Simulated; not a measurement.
Consider the interaction energy of a dimer with the counterpoise correction of BFH3N, SMILES NBF (unnamed code through its Python package).

Script `dimer_bfh3n.py`:
```python
import dft as az

BASIS_SET = "def2-SVP"
XC = "hf"

FIRST = [
    ("N", (-0.6786, 0.2052, -0.4558)),
    ("B", (0.3654, -0.0857, 0.5305)),
    ("F", (0.1563, 0.231, 1.916)),
    ("H", (-0.9133, -0.6322, -0.9464)),
    ("H", (-0.2987, 0.8628, -1.2098)),
    ("H", (1.3689, -0.5809, 0.1655)),
]
SECOND = [
    ("N", (-4.6795, 1.4994, 0.1148)),
    ("B", (-4.1264, 0.5738, 1.1071)),
    ("F", (-2.7086, 0.5217, 1.3324)),
    ("H", (-5.3592, 2.0859, 0.5517)),
    ("H", (-5.2274, 0.9574, -0.6278)),
    ("H", (-4.863, -0.1184, 1.7102)),
]

def energy(atoms, ghosts=()):
    molecule = az.Crystal.molecule()
    for symbol, xyz in atoms:
        molecule = molecule.atom(symbol, xyz)
    calc = (
        molecule.calculation()
        .basis(gaussian=BASIS_SET)
        .functional(XC)
    )
    deck = calc.input()
    if ghosts:
        deck = deck.set(az.key.basis.gaussian.ghost_atoms, [{"symbol": s, "position_ang": list(xyz)} for s, xyz in ghosts])
    return az.Session.from_dict(deck).plan().execute().report["free_energy_ev"]

both = energy(FIRST + SECOND)
alone = energy(FIRST) + energy(SECOND)
ghosted = energy(FIRST, SECOND) + energy(SECOND, FIRST)
print(f"dimer {both:.6f} eV")
print(f"interaction, uncorrected   {(both - alone):8.3f} eV")
print(f"interaction, counterpoise  {(both - ghosted):8.3f} eV")
print(f"basis-set superposition    {(alone - ghosted):8.3f} eV")
```

How large is the interaction at this pose, and how much of it is basis-set superposition?

Uncorrected it is 0.255 eV, with the counterpoise correction 0.321 eV; the difference, 0.066 eV, is the superposition error. In this basis both values are repulsive.

What the script printed:

```console
$ python dimer_bfh3n.py
dimer -9808.602757 eV
interaction, uncorrected      0.255 eV
interaction, counterpoise     0.321 eV
basis-set superposition       0.066 eV
```

What to keep in mind:
- Total energies depend on the basis set; only differences at equal settings carry meaning.
- The dimer is a generated trial pose of unrelaxed monomers, not a minimum, so the figure is no binding energy, and the basis set is small.
- Hartree-Fock leaves correlation out, so bond, atomisation and ionisation energies come out well too low.
- This level lacks the dispersion part of the attraction (electrostatics and induction are there), which can decide the sign where the interaction is weak.
- Run time: 2.9 s on 1 thread of Arm Neoverse V1 (shared host), peak memory 0.25 GiB.
